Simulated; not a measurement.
# H8NPSi2: vertical energies of changing the electron count from a Python script

What does it cost to change the electron count of H8NPSi2? Wanted for H8NPSi2: vertical energies of changing the electron count.

All numbers are computed with an electronic-structure code, driven from Python. Level of theory: r2SCAN/def2-SVPD.

## 1. The system

Bond lengths: N1–Si2 1.704 Å, Si2–Si3 2.321 Å, Si2–P4 2.210 Å, N1–H5 1.018 Å, N1–H6 1.017 Å, Si2–H7 1.479 Å, Si3–H8 1.489 Å, Si3–H9 1.489 Å, Si3–H10 1.488 Å, P4–H11 1.413 Å, P4–H12 1.414 Å. Angles (14 of 18 angles, heavy atoms first): N1–Si2–Si3 114.6°, N1–Si2–P4 103.7°, Si3–Si2–P4 112.1°, N1–Si2–H7 106.1°, Si3–Si2–H7 110.7°, P4–Si2–H7 109.2°, Si2–N1–H5 110.4°, Si2–N1–H6 110.9°, Si2–Si3–H8 109.7°, Si2–Si3–H9 109.6°, Si2–Si3–H10 111.6°, Si2–P4–H11 97.7°, Si2–P4–H12 96.8°, H5–N1–H6 106.5°.

h8npsi2.xyz, read by the script:

```xyz
12

N    -0.71760    1.51390   -0.46360
Si   -0.23100    0.25080    0.57110
Si    1.82760   -0.68540    0.04880
P    -1.87480   -1.21850    0.41370
H    -0.08490    2.30650   -0.37820
H    -0.68240    1.22060   -1.43710
H    -0.21600    0.82120    1.93580
H     2.88460    0.36140    0.10870
H     1.79730   -1.21600   -1.34210
H     2.18200   -1.78640    0.98460
H    -1.94640   -1.27070   -0.99680
H    -2.93840   -0.29740    0.55520
```

## 2. The script

Input file h8npsi2.py:

```python
"""Removing and adding an electron on H8NPSi2 at fixed geometry."""

import dft as az


def single_point(molecule, charge=0, unpaired=0):
    calc = molecule.calculation().basis(gaussian="def2-SVPD").functional("r2scan")
    if charge:
        calc = calc.charge(charge)
    if unpaired:
        calc = calc.spin("collinear", total=unpaired)
    report = calc.run().report
    if report["published_state_doubts"]:
        print("  doubts:", report["published_state_doubts"])
    return report["free_energy_ev"]

geometry = az.Crystal.molecule_from_extxyz("h8npsi2.xyz")

# total-energy differences at one geometry
parent = single_point(geometry, 0, 0)
cation = single_point(geometry, 1, 1)
print(f"E(N)   = {parent:.5f} eV")
print(f"E(N-1) = {cation:.5f} eV  (1 unpaired)")
print(f"vertical ionisation energy {cation - parent:.3f} eV")
anion = single_point(geometry, -1, 1)
print(f"E(N+1) = {anion:.5f} eV  (1 unpaired)")
print(f"vertical electron affinity {parent - anion:.3f} eV" + ("" if anion < parent else " (unbound in this basis)"))
print(f"fundamental gap IP - EA = {cation + anion - 2 * parent:.3f} eV")
```

## 3. What the engine is handed

The package turns the script's settings into the engine's input (first run):

```yaml
crystal:
  periodic: [false, false, false]
  atoms:
    - { symbol: "N", position_ang: [-0.7176, 1.5139, -0.4636] }
    - { symbol: Si, position_ang: [-0.231, 0.2508, 0.5711] }
    - { symbol: Si, position_ang: [1.8276, -0.6854, 0.0488] }
    - { symbol: P, position_ang: [-1.8748, -1.2185, 0.4137] }
    - { symbol: H, position_ang: [-0.0849, 2.3065, -0.3782] }
    - { symbol: H, position_ang: [-0.6824, 1.2206, -1.4371] }
    - { symbol: H, position_ang: [-0.216, 0.8212, 1.9358] }
    - { symbol: H, position_ang: [2.8846, 0.3614, 0.1087] }
    - { symbol: H, position_ang: [1.7973, -1.216, -1.3421] }
    - { symbol: H, position_ang: [2.182, -1.7864, 0.9846] }
    - { symbol: H, position_ang: [-1.9464, -1.2707, -0.9968] }
    - { symbol: H, position_ang: [-2.9384, -0.2974, 0.5552] }
basis:
  gaussian:
    orbitals: def2-SVPD
hamiltonian:
  xc: r2scan
```

## 4. Running it

Launch:

```
python h8npsi2.py
```

What it wrote:

```text
E(N)   = -26653.05535 eV
E(N-1) = -26644.41793 eV  (1 unpaired)
vertical ionisation energy 8.637 eV
E(N+1) = -26651.97755 eV  (1 unpaired)
vertical electron affinity -1.078 eV (unbound in this basis)
fundamental gap IP - EA = 9.715 eV
```

It took 2.7 min on 1 thread of Arm Neoverse V1, shared host; peak memory 0.59 GiB.

## 5. What changed from run to run

The engine's inputs for the other runs:

Run 2, against run 1:

```diff
@@ -20,0 +21,4 @@
+magnetization:
+  spin_polarized: true
+  initial_magnetization: 1.0
+total_charge: 1.0
```

Run 3, against run 1:

```diff
@@ -20,0 +21,4 @@
+magnetization:
+  spin_polarized: true
+  initial_magnetization: 1.0
+total_charge: -1.0
```

## 6. What each run gave

From the records of these 3 runs:

| run | system | unpaired or total moment | energy (eV) | <S²> | SCF cycles | CPU time (s) |
| --- | --- | --- | --- | --- | --- | --- |
| 1 | H8NPSi2 | not set | -26653.0553 | 0.00 | 17 | 13 |
| 2 | H8NPSi2, charge +1 | 1 | -26644.4179 | 0.76 | 41 | 69 |
| 3 | H8NPSi2, charge -1 | 1 | -26651.9775 | 0.75 | 71 | 79 |

Totals carry meaning only in balanced differences at one level of theory.

## 7. Summary of results

| quantity | value |
| --- | --- |
| vertical ionisation energy | 8.637 eV |
| vertical electron affinity | -1.078 eV |
| runs compared | 3 |

**Reading.** The ionisation energy is a difference of two total energies at the neutral geometry. The added electron isn't bound in this basis, so the negative affinity reflects the basis as much as the molecule. At this unrelaxed geometry removing an electron costs 8.64 eV and an added one is unbound in this basis (by 1.08 eV). What to keep in mind:
- The geometry is a force-field or estimated start, not a minimum of this method, and the basis set is short of its limit. All parts are taken at fixed geometry, without zero-point energy. At an unrelaxed start these energies can be a whole eV from those at the minimum, and a small affinity can change sign.
- A negative electron affinity means that the anion is unbound here; its size hangs on the basis and tends to about zero as the basis grows, and so does its part in any gap built on it.
